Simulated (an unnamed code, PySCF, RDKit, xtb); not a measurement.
**C3H3Li: a search for the lowest isomer**

Only the formula C3H3Li is given. Aim: find the structure of lowest free energy at 1000 K, then its properties.

Plan: many cheap relaxations first (GFN2-xTB), then density-functional screening, relaxation at B3LYP-D3(BJ)/6-311G**, vibrations and a final energy. The numbers are computed, not measured.

4 further runs of the same task are left out: 4 set aside as unsound or not needed.

### 1 Drawing up candidates

All bonding patterns within simple valence rules are listed by program: one Lewis structure each, at most two rings and one unusual centre or charged pair. O–O, O–halogen and N–halogen bonds and N–N–N chains are not drawn. That gives 25 candidates.

c062 [Li][C]([CH])=C (triplet); c105 [Li][CH]1C=C1; c113 [Li-]1[C+]=C[CH2]1; c131 C[C]1=[C+][Li-]1; c132 [Li]/[CH]=C\[CH]; c163 [Li]/[CH]=C/[CH]; c357 [Li][CH2]C#C; c363 [Li][C]#CC; c367 [Li][C]C=C; c408 [Li][C](=[C])C; c418 [Li][CH2]C=[C]; c422 [Li][CH2]C=[C] (triplet); c438 [Li][CH]=C=C; c470 [Li]/[CH]=C\[CH] (triplet); c507 C=[C]1[Li-][CH+]1; c646 [Li-]1[CH]=C[CH+]1; c702 [Li]/[CH]=C/[CH] (triplet); c710 [Li][C](=[C])C (triplet); c771 [Li][C]C=C (triplet); c776 [Li][CH]1[C]C1; c850 [Li][C]([CH])=C; c868 [Li][C]1=CC1; c877 [Li][CH]1[C]C1 (triplet); c959 C#[C][Li-][CH2+]; c960 [Li-]1[C+]2C[C@H]12.

Candidates are built by distance geometry, with a force field where one applies, in up to four conformers (letters a to d). 16 starts with atoms placed at random are added, to find patterns that the rules miss.

### 2 Search with GFN2-xTB

All 43 starts are relaxed the same way. One of them, c109 (atoms placed at random), in full:

Input file start.xyz:

```xyz
7
c109
C     -0.323750    -0.820660    -1.178390
C      1.042530    -0.684340    -1.307380
C     -0.435150     0.804710     1.210890
Li     1.348240     0.334400     1.383540
H      1.357550    -0.887380     0.633710
H     -1.383820    -0.205800    -0.815560
H      0.285480    -1.472850    -0.993680
```

Started as:

```console
$ xtb start.xyz --gfn 2 --opt
```

What it wrote, shortened:

```text
* xtb version 6.7.1
[...]
          :  # basis functions                  19          :
[...]
          :  # electrons                        16          :
[...]
          :  Hamiltonian                  GFN2-xTB          :
[...]
          :  net charge                          0          :
          :  unpaired electrons                  0          :
[...]
   *** convergence criteria satisfied after 22 iterations ***
[...]
   *** GEOMETRY OPTIMIZATION CONVERGED AFTER 37 ITERATIONS ***
[...]
   *** convergence criteria satisfied after 3 iterations ***
[...]
         ::                     SUMMARY                     ::
         :::::::::::::::::::::::::::::::::::::::::::::::::::::
         :: total energy              -8.089687340029 Eh    ::
         :: gradient norm              0.000452445495 Eh/a0 ::
         :: HOMO-LUMO gap              3.454514675109 eV    ::
         ::.................................................::
         :: SCC energy                -8.239689628908 Eh    ::
         :: -> isotropic ES            0.025600910733 Eh    ::
         :: -> anisotropic ES          0.008227491437 Eh    ::
         :: -> anisotropic XC          0.001489624848 Eh    ::
         :: -> dispersion             -0.002804002132 Eh    ::
         :: repulsion energy           0.150002288880 Eh    ::
         :: add. restraining           0.000000000000 Eh    ::
         :: total charge              -0.000000000000 e     ::
         :::::::::::::::::::::::::::::::::::::::::::::::::::::
[...]
         8        2.0000           -0.3215521              -8.7499 (HOMO)
         9                         -0.1946010              -5.2954 (LUMO)
[...]
     #   Z          covCN         q      C6AA      α(0)
     1   6          3.808    -0.073    21.881     6.659
     2   6          2.719    -0.246    34.644     9.635
     3   6          2.896    -0.041    29.007     8.830
     4   3          0.786     0.391    43.969    21.069
     5   1          0.927     0.011     2.881     2.654
     6   1          0.925    -0.021     3.447     2.903
     7   1          0.925    -0.021     3.446     2.903
[...]
     #   Z sym  total        # sym  WBO       # sym  WBO       # sym  WBO
 ---------------------------------------------------------------------------
     1   6      3.897 --     3      0.976     7      0.971     6      0.971
                             2      0.899
     2   6      3.671 --     3      1.937     1      0.899     4      0.799
     3   6      3.958 --     2      1.937     1      0.976     5      0.957
     4   3      0.972 --     2      0.799
     5   1      1.000 --     3      0.957
     6   1      1.000 --     1      0.971
     7   1      1.000 --     1      0.971
 ---------------------------------------------------------------------------
[...]
molecular dipole:
                 x           y           z       tot (Debye)
 q only:        1.198       1.214       0.007
   full:        1.543       1.668      -0.260       5.813
molecular quadrupole (traceless):
[...]
          | TOTAL ENERGY               -8.089687340029 Eh   |
          | GRADIENT NORM               0.000452445495 Eh/α |
          | HOMO-LUMO GAP               3.454514675109 eV   |
           -------------------------------------------------
[...]
```

### 3 The minima found

42 of the 43 relaxations converged; 27 ended on a minimum already found. 15 distinct structures remain:

```csv
label,start,SMILES after,spin,energy (kcal/mol),note
c201,random and drawn,[Li][C]#CC,singlet,0.0,
c438a,drawn and random,[CH2][C]1[Li][CH]1 ‡,singlet,13.9,bonds changed
c357a,drawn and random,[CH][C]1[Li][CH2]1 ‡,singlet,16.1,bonds changed
c140,random and drawn,[Li][C]1=CC1,singlet,25.1,
c750,random,[LiH]1[C]2[CH][CH]12 ‡,singlet,45.2,
c163a,drawn and random,[Li][CH]1C=C1,singlet,46.8,bonds changed
c646a,drawn,[Li]1[CH][CH][CH]1 ‡,singlet,54.1,
c367b,drawn,[Li][C]C=C,singlet,67.3,
c422a,drawn,[Li][C]C=C,triplet,71.8,bonds changed
c062a,drawn,[Li][C]([CH])[CH2] ‡,triplet,75.9,
c702a,drawn,[Li]/[CH]=C/[CH],triplet,90.4,
c470a,drawn,[Li]/[CH]=C\[CH],triplet,91.7,
c330,random,[C]1[Li]2[CH][C]12.[H][H] ‡,singlet,102.6,fell apart
c877a,drawn,[Li][CH]1[C][CH2]1 ‡,triplet,102.8,
c710a,drawn,[CH3][C]1[Li][C]1 ‡,triplet,103.5,bonds changed
```

‡ marks the bonded skeleton alone, with all bonds drawn single: no Lewis structure was assigned that passes a check against the bond lengths.

GFN2-xTB has no spin polarisation, so it can't rank spin states and is rough for open shells.

### 4 Screening with a density functional

A choice of the minima (the low ones first, few conformers of a pattern, up to a cap) and the lowest that fell apart get a single point at r2SCAN-D4/def2-SVP on the tight-binding geometry, and one at HF/STO-3G for comparison. The lowest singlets are also tried as triplets at the same geometry (label ending in t). The first, c201:

Input file input.yaml:

```yaml
crystal:
  periodic: [false, false, false]
  atoms:
    - {symbol: C, position_ang: [0.659261, 1.234403, 0.701051]}
    - {symbol: C, position_ang: [1.445420, -1.227290, 0.018253]}
    - {symbol: C, position_ang: [1.016136, 0.118121, 0.390893]}
    - {symbol: Li, position_ang: [0.117156, 2.933140, 1.172759]}
    - {symbol: H, position_ang: [1.160485, -1.444777, -1.012149]}
    - {symbol: H, position_ang: [0.980358, -1.967744, 0.670961]}
    - {symbol: H, position_ang: [2.528984, -1.318153, 0.106383]}
basis:
  gaussian: {orbitals: def2-SVP}
hamiltonian: {xc: r2scan, dispersion: d4}
scf: {lower_state_search: off}
```

Started as:

```console
$ dft run input.yaml --threads 2 --pin off --max-ram 4350MiB --events-out events.jsonl --progress --plain --runs-dir runs
```

What it wrote, shortened:

```text
Warning: RAYON_NUM_THREADS=2 ignored (pool sized by the plan → 2); use --threads N
Functional definition: r2SCAN
  name "r2SCAN"
[...]
784 factors; their error is unknown
[...]
mean field -3357.96821585 eV, -123.4030558201 hartree, gradient 1.7e-6 eV, S^2 0.000000; 0 other end points of the search recorded, 0 dependent functions left out
reference -3357.96822846 eV, -123.4030562833 hartree; 12, 12 occupied and 54, 54 virtual orbitals, 784 factors
Total energy: -3357.99214561 eV, -123.4039352225 hartree
Checks for a lower state left out: stability, starts, cluster_reference, orbital_swaps, neighbouring_geometries, increment
```

Run time: 1 s. Hardware: 2 threads of Arm Neoverse V1, shared host.

Relative energies in kcal/mol, each column from its lowest structure that stays in one piece:

```csv
label,SMILES,spin,GFN2-xTB,HF/STO-3G,r2SCAN-D4/def2-SVP
c201,[Li][C]#CC,singlet,0.0,0.0,0.0
c438a,[CH2][C]1[Li][CH]1 ‡,singlet,13.9,25.6,3.0
c357a,[CH][C]1[Li][CH2]1 ‡,singlet,16.1,26.7,10.7
c140,[Li][C]1=CC1,singlet,25.1,40.5,26.2
c438at,[CH2][C]1[Li][CH]1 ‡,triplet,–,–,74.2
c357at,[CH][C]1[Li][CH2]1 ‡,triplet,–,–,77.1
c330,[C]1[Li]2[CH][C]12.[H][H] ‡,singlet,102.6,121.1,92.7
c201t,[Li][C]#CC,triplet,–,–,99.6
```

‡ marks the bonded skeleton alone, with all bonds drawn single: no Lewis structure was assigned that passes a check against the bond lengths.

### 5 Third filter: density-functional geometries

3 candidates are relaxed at B3LYP-D3(BJ)/6-311G** (chosen among the lowest in one piece). The first, c201:

input.yaml: that of step 4 with these lines changed.

```diff
@@ -11,4 +11,11 @@
 basis:
-  gaussian: {orbitals: def2-SVP}
-hamiltonian: {xc: r2scan, dispersion: d4}
-scf: {lower_state_search: off}
+  gaussian:
+    orbitals: 6-311G_st__st_.json
+total_charge: 0
+hamiltonian:
+  xc: {name: B3LYP}
+  dispersion: d3bj
+scf:
+  lower_state_search: off
+relax:
+  f_tol: 0.003
```

The basis set 6-311G** is read from a file made from the Basis Set Exchange's data (not shown).

Started as:

```console
$ dft run input.yaml --threads 2 --pin off --max-ram 4350MiB --events-out events.jsonl --progress --plain --runs-dir runs
```

What it wrote, shortened:

```text
Warning: RAYON_NUM_THREADS=2 ignored (pool sized by the plan → 2); use --threads N
[...]
Functional definition: B3LYP
  name "B3LYP"
[...]
726 factors; their error is unknown
[...]
mean field -3363.89566429 eV, -123.6208855322 hartree, gradient 7.0e-6 eV, S^2 0.000000; 0 other end points of the search recorded, 0 dependent functions left out
[...]
reference -3363.89593134 eV, -123.6208953463 hartree; 12, 12 occupied and 78, 78 virtual orbitals, 726 factors
relax step   1: F+E_penalty+E_count = -3364.08363326 eV  Δ(F+E_penalty+E_count) = +0.000e0 eV  max|allowed force component| = 1.045e0 eV/Å  Δτ_max = 0.0000 Å  (15 SCF iters, accepted)
[...]
relax step   4: F+E_penalty+E_count = -3364.10078364 eV  Δ(F+E_penalty+E_count) = -3.410e-5 eV  max|allowed force component| = 1.385e-2 eV/Å  Δτ_max = 0.0008 Å  (12 SCF iters, accepted)
[...]
relax step   5: F+E_penalty+E_count = -3364.10078722 eV  Δ(F+E_penalty+E_count) = -3.583e-6 eV  max|allowed force component| = 8.564e-4 eV/Å  Δτ_max = 0.0004 Å  (9 SCF iters, accepted)
Total energy: -3364.10105513 eV, -123.6284335063 hartree
Atom 0 at     0.654991     1.248082     0.704904 Å, force     0.000443    -0.000046    -0.000432 eV/Å
Atom 1 at     1.444535    -1.225365     0.019016 Å, force     0.000236     0.000062    -0.000320 eV/Å
Atom 2 at     1.015306     0.119775     0.391828 Å, force    -0.000707     0.000223     0.000856 eV/Å
Atom 3 at     0.104954     2.972021     1.183164 Å, force     0.000068    -0.000343    -0.000117 eV/Å
Atom 4 at     1.168056    -1.463704    -1.013922 Å, force    -0.000023     0.000053     0.000033 eV/Å
Atom 5 at     0.988679    -1.985586     0.662805 Å, force     0.000022     0.000012    -0.000035 eV/Å
Atom 6 at     2.531279    -1.337524     0.100357 Å, force    -0.000040     0.000041     0.000015 eV/Å
Dipole moment:    -0.312068     0.978074     0.271440 e Å
Checks for a lower state left out: stability, starts, cluster_reference, orbital_swaps, neighbouring_geometries, increment
```

Wall time 4.2 s (2 threads of Arm Neoverse V1, shared host).

Energy change by step (eV): 0.0000, -0.0162, -0.0171, -0.0172, -0.0172.

After the run. Bond lengths: C1–C3 1.225 Å, C2–C3 1.460 Å, C1–Li4 1.872 Å, C2–H5 1.096 Å, C2–H6 1.096 Å, C2–H7 1.096 Å. Angles: C1–C3–C2 180.0°, C3–C1–Li4 180.0°, C3–C2–H5 111.5°, C3–C2–H6 111.5°, C3–C2–H7 111.5°, H5–C2–H6 107.3°, H5–C2–H7 107.3°, H6–C2–H7 107.3°.

### 6 Ranking at B3LYP-D3(BJ)/6-311G**

```csv
label,spin,r2SCAN-D4/def2-SVP (kcal/mol),"B3LYP-D3(BJ)/6-311G**, relaxed (kcal/mol)",time,note
c438a,singlet,3.0,0.0,12 s,rearranged to [CH]1[Li]2[CH2][C]12 ‡
c357a,singlet,10.7,0.0,13 s,same minimum as c438a
c201,singlet,0.0,1.0,4.2 s,
```

‡ marks the bonded skeleton alone, with all bonds drawn single: no Lewis structure was assigned that passes a check against the bond lengths.

c438a: Bond lengths: C1–C2 1.271 Å, C2–C3 1.357 Å, C1–Li4 2.003 Å, C2–Li4 1.956 Å, C1–H5 1.078 Å, C3–H6 1.086 Å, C3–H7 1.086 Å. Angles: C1–C2–C3 158.2°, C1–C2–Li4 73.3°, C3–C2–Li4 84.9°, C2–C1–Li4 69.3°, C1–Li4–C2 37.4°, C2–C1–H5 131.8°, Li4–C1–H5 158.9°, C2–C3–H6 120.0°, C2–C3–H7 120.0°, H6–C3–H7 115.8°.

c357a: Bond lengths: C1–C2 1.357 Å, C2–C3 1.271 Å, C2–Li4 1.956 Å, C3–Li4 2.002 Å, C1–H5 1.086 Å, C1–H6 1.086 Å, C3–H7 1.078 Å. Angles: C1–C2–C3 158.2°, C1–C2–Li4 84.9°, C3–C2–Li4 73.3°, C2–C3–Li4 69.3°, C2–Li4–C3 37.4°, C2–C1–H5 120.0°, C2–C1–H6 120.0°, C2–C3–H7 131.8°, Li4–C3–H7 158.9°, H5–C1–H6 115.8°.

c201: Bond lengths: C1–C3 1.225 Å, C2–C3 1.460 Å, C1–Li4 1.872 Å, C2–H5 1.096 Å, C2–H6 1.096 Å, C2–H7 1.096 Å. Angles: C1–C3–C2 180.0°, C3–C1–Li4 180.0°, C3–C2–H5 111.5°, C3–C2–H6 111.5°, C3–C2–H7 111.5°, H5–C2–H6 107.3°, H5–C2–H7 107.3°, H6–C2–H7 107.3°.

### 7 Vibrations and thermal terms

The lowest few in one piece go on as finalists. Harmonic vibrations at B3LYP-D3(BJ)/6-311G** test each finalist and give the zero-point energy and the thermal terms. The first, c438a:

Input file input.yaml:

```yaml
crystal:
  periodic: [false, false, false]
  atoms:
    - {symbol: C, position_ang: [0.917935, 0.733255, -2.289239]}
    - {symbol: C, position_ang: [0.630680, 0.123583, -1.211489]}
    - {symbol: C, position_ang: [-0.119872, -0.564765, -0.314922]}
    - {symbol: Li, position_ang: [-0.974991, 0.080677, -2.327337]}
    - {symbol: H, position_ang: [1.824269, 1.212192, -2.624077]}
    - {symbol: H, position_ang: [0.011779, -1.637634, -0.206039]}
    - {symbol: H, position_ang: [-0.549692, -0.052222, 0.541110]}
basis:
  gaussian:
    orbitals: 6-311G_st__st_.json
hamiltonian:
  xc: {name: B3LYP}
  dispersion: d3bj
scf:
  lower_state_search: "off"
phonons: {}
```

The basis set 6-311G** is read from a file made from the Basis Set Exchange's data (not shown).

Started as:

```console
$ dft run input.yaml --threads 2 --pin off --max-ram 4350MiB --events-out events.jsonl --progress --plain --runs-dir runs
```

What it wrote, shortened:

```text
Warning: RAYON_NUM_THREADS=2 ignored (pool sized by the plan → 2); use --threads N
[... 2 set-up lines as earlier in the session ...]
[...]
726 factors; their error is unknown
[...]
mean field -3363.93237792 eV, -123.6222347331 hartree, gradient 4.5e-6 eV, S^2 0.000000; 0 other end points of the search recorded, 0 dependent functions left out
[...]
reference -3363.93266783 eV, -123.6222453874 hartree; 12, 12 occupied and 78, 78 virtual orbitals, 726 factors
[...]
726 factors; their error is unknown
mean field -3363.93227316 eV, -123.6222308836 hartree, gradient 1.5e-6 eV, S^2 0.000000; 0 other end points of the search recorded, 0 dependent functions left out
[...]
reference -3363.93256310 eV, -123.6222415385 hartree; 12, 12 occupied and 78, 78 virtual orbitals, 726 factors
[...]
726 factors; their error is unknown
[...]
Total energy: -3364.14355744 eV, -123.6299954374 hartree
Atom 0 at     0.917935     0.733255    -2.289239 Å, force    -0.000422    -0.000119     0.000487 eV/Å
Atom 1 at     0.630680     0.123583    -1.211489 Å, force    -0.000629    -0.000125    -0.000135 eV/Å
Atom 2 at    -0.119872    -0.564765    -0.314922 Å, force     0.000363    -0.000058     0.000148 eV/Å
Atom 3 at    -0.974991     0.080677    -2.327337 Å, force     0.000534     0.000181     0.000163 eV/Å
Atom 4 at     1.824269     1.212192    -2.624077 Å, force     0.000175    -0.000052    -0.000272 eV/Å
Atom 5 at     0.011779    -1.637634    -0.206039 Å, force     0.000087     0.000132    -0.000122 eV/Å
Atom 6 at    -0.549692    -0.052222     0.541110 Å, force    -0.000109     0.000042    -0.000268 eV/Å
Dipole moment:    -0.684006    -0.092408    -0.318027 e Å
Vibrations: 266.94 379.57 449.49 548.51 671.90 730.30 817.22 862.67 1045.65 1135.32 1465.34 1930.48 3101.02 3168.09 3249.12 cm⁻¹, zero-point energy 1.228782 eV
Checks for a lower state left out: stability, starts, cluster_reference, orbital_swaps, neighbouring_geometries, increment
```

It took 33 s on 2 threads of Arm Neoverse V1, shared host.

### 8 Thermal terms of the finalists

At 1000 K and 1 atm, ideal gas, rigid rotor and harmonic oscillator:

```csv
label,SMILES,spin,point group,lowest mode (cm⁻¹),zero-point (kcal/mol),G − E (kcal/mol)
c438a,[CH]1[Li]2[CH2][C]12 ‡,singlet,Cs,267,28.3,-44.9
c201,[Li][C]#CC,singlet,C3v,117,29.0,-44.7
```

‡ marks the bonded skeleton alone, with all bonds drawn single: no Lewis structure was assigned that passes a check against the bond lengths.

### 9 Energies at the top level

Single points at CCSD(T)/def2-TZVPP on the refined geometries decide the order.

c438a, CCSD(T)/def2-TZVPP:

input.yaml: that of step 7 with these lines changed.

```diff
@@ -12,8 +12,6 @@
   gaussian:
-    orbitals: 6-311G_st__st_.json
-hamiltonian:
-  xc: {name: B3LYP}
-  dispersion: d3bj
-scf:
-  lower_state_search: "off"
-phonons: {}
+    orbitals: def2-TZVPP
+total_charge: 0
+correlation:
+  method: ccsd_t
+  frozen_orbitals: {C: 1, Li: 0, H: 0}
```

Started as:

```console
$ dft run input.yaml --threads 2 --pin off --max-ram 4350MiB --events-out events.jsonl --progress --plain --runs-dir runs
```

What it wrote, shortened:

```text
Warning: RAYON_NUM_THREADS=2 ignored (pool sized by the plan → 2); use --threads N
Functional definition: HF
  name "HF"
[...]
951 factors; integrals over basis functions are off by at most 9.0e-4 eV
[...]
mean field -3340.78646562 eV, -122.7716381453 hartree, gradient 4.8e-6 eV, S^2 0.000000; 0 other end points of the search recorded, 0 dependent functions left out
3 core orbitals not correlated: weight in the atoms' cores, before any rotation towards them, 1.000 or more for the frozen orbitals, at most 0.000 for the correlated occupied ones
reference -3340.78646562 eV, -122.7716381453 hartree; 9, 9 occupied and 142, 142 virtual orbitals, 951 factors
second order -14.21869310 eV of doubles, -0.00000000 eV of singles
cycle   1  -14.32829731 eV  change   -1.1e-1 eV  update   9.5e-2
[...]
cycle  12  -14.80465528 eV  change   -1.3e-6 eV  update   4.1e-6
perturbative correction -0.73687897 eV, -0.0270798026 hartree
Total energy: -3356.32799987 eV, -123.3427789946 hartree
```

Run time: 17 s. Hardware: 2 threads of Arm Neoverse V1, shared host; peak memory 1.1 GiB.

### 10 c201 at CCSD(T)/def2-TZVPP

Input file input.yaml:

```yaml
crystal:
  periodic: [false, false, false]
  atoms:
    - {symbol: C, position_ang: [0.654991, 1.248082, 0.704904]}
    - {symbol: C, position_ang: [1.444535, -1.225365, 0.019016]}
    - {symbol: C, position_ang: [1.015306, 0.119775, 0.391828]}
    - {symbol: Li, position_ang: [0.104954, 2.972021, 1.183164]}
    - {symbol: H, position_ang: [1.168056, -1.463704, -1.013922]}
    - {symbol: H, position_ang: [0.988679, -1.985586, 0.662805]}
    - {symbol: H, position_ang: [2.531279, -1.337524, 0.100357]}
basis:
  gaussian:
    orbitals: def2-TZVPP
magnetization:
  spin_polarized: false
  initial_magnetization: 0
correlation:
  method: ccsd_t
  frozen_orbitals: {C: 1, Li: 0, H: 0}
```

Started as:

```console
$ dft run input.yaml --threads 2 --pin off --max-ram 4350MiB --events-out events.jsonl --progress --plain --runs-dir runs
```

What it wrote, shortened:

```text
Warning: RAYON_NUM_THREADS=2 ignored (pool sized by the plan → 2); use --threads N
[... 2 set-up lines as earlier in the session ...]
[...]
953 factors; integrals over basis functions are off by at most 9.4e-4 eV
[...]
mean field -3341.14298123 eV, -122.7847398521 hartree, gradient 1.7e-6 eV, S^2 0.000000; 0 other end points of the search recorded, 0 dependent functions left out
3 core orbitals not correlated: weight in the atoms' cores, before any rotation towards them, 1.000 or more for the frozen orbitals, at most 0.000 for the correlated occupied ones
reference -3341.14298123 eV, -122.7847398521 hartree; 9, 9 occupied and 142, 142 virtual orbitals, 953 factors
second order -14.03616665 eV of doubles, -0.00000000 eV of singles
cycle   1  -14.16677907 eV  change   -1.3e-1 eV  update   8.9e-2
[...]
cycle  10  -14.64659046 eV  change    1.6e-5 eV  update   1.0e-5
perturbative correction -0.68985061 eV, -0.0253515422 hartree
Total energy: -3356.47942230 eV, -123.3483436659 hartree
```

Wall time 17 s (2 threads of Arm Neoverse V1, shared host); peak memory 1.1 GiB.

### 11 The ranking

Energies in kcal/mol from c201; G adds the thermal terms to the CCSD(T)/def2-TZVPP energy.

```csv
label,SMILES,spin,B3LYP-D3(BJ)/6-311G**,HF/def2-TZVPP,MP2/def2-TZVPP,CCSD(T)/def2-TZVPP,G,share at equilibrium,T1
c201,[Li][C]#CC,singlet,0.0,0.0,0.0,0.0,0.0,84.3 %,0.012
c438a,[CH]1[Li]2[CH2][C]12 ‡,singlet,-1.0,8.2,4.0,3.5,3.3,15.7 %,0.016
```

‡ marks the bonded skeleton alone, with all bonds drawn single: no Lewis structure was assigned that passes a check against the bond lengths.

Lowest found: c201, `[Li][C]#CC`, a singlet of point group C3v. Bond lengths: C1–C3 1.225 Å, C2–C3 1.460 Å, C1–Li4 1.872 Å, C2–H5 1.096 Å, C2–H6 1.096 Å, C2–H7 1.096 Å. Angles: C1–C3–C2 180.0°, C3–C1–Li4 180.0°, C3–C2–H5 111.5°, C3–C2–H6 111.5°, C3–C2–H7 111.5°, H5–C2–H6 107.3°, H5–C2–H7 107.3°, H6–C2–H7 107.3°.

```xyz
7

C     0.6550    1.2481    0.7049
C     1.4445   -1.2254    0.0190
C     1.0153    0.1198    0.3918
Li    0.1050    2.9720    1.1832
H     1.1681   -1.4637   -1.0139
H     0.9887   -1.9856    0.6628
H     2.5313   -1.3375    0.1004
```

(Continued in part 2 of 2.)
